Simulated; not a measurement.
# PtRh3: the cost of one run

Method: DFT PBEsol, scalar-relativistic, plane waves, PAW.

## 1. Starting point

Symmetry: Pm-3m, No. 221, cubic system. The conventional cell has a = 3.840 Å, b = 3.840 Å, c = 3.840 Å, α = 90.00°, β = 90.00°, γ = 90.00°. Around Rh (site symmetry 4/mmm) lie 8 Rh at 2.72 Å and 4 Pt at 2.72 Å. Around Pt (site symmetry m-3m) lie 12 Rh at 2.72 Å.

Coordinates:

```xyz
4
Lattice="3.8405 0.0000 0.0000 0.0000 3.8405 0.0000 0.0000 0.0000 3.8405" Properties=species:S:1:pos:R:3 pbc="T T T"
Rh    1.9202    0.0000    0.0000
Rh    0.0000    1.9202    0.0000
Rh    0.0000    0.0000    1.9202
Pt    1.9202    1.9202    1.9202
```

The structure comes from the Materials Project (structure only).

## 2. One atom moved

The change: atom 2 (Rh) moved by 0.37 Å.

Contents of input.yaml:

```yaml
crystal:
  lattice:
    - [3.8404813762, 0.0, 0.0]
    - [0.0, 3.8404813762, 0.0]
    - [0.0, 0.0, 3.8404813762]
  atoms:
    - { symbol: Rh, position: [0.5, 0.0, 0.0] }
    - { symbol: Rh, position: [-0.0341571764, 0.4532897097, -0.0786489949] }
    - { symbol: Rh, position: [0.0, 0.0, 0.5] }
    - { symbol: Pt, position: [0.5, 0.5, 0.5] }
basis:
  ecutwfc: 420
kpoints:
  mp_grid: { grid: [10, 10, 10] }
hamiltonian:
  xc: pbesol
scf:
  occupations: { method: gaussian, width: 0.1 }
output:
  forces: true
  stress: true
  eigenvalues: true
```

**Question.** How long does this run take on 1 thread of an Arm CPU, shared host, and how much memory does it need?

About 1.9 min, with a peak of 0.98 GiB.
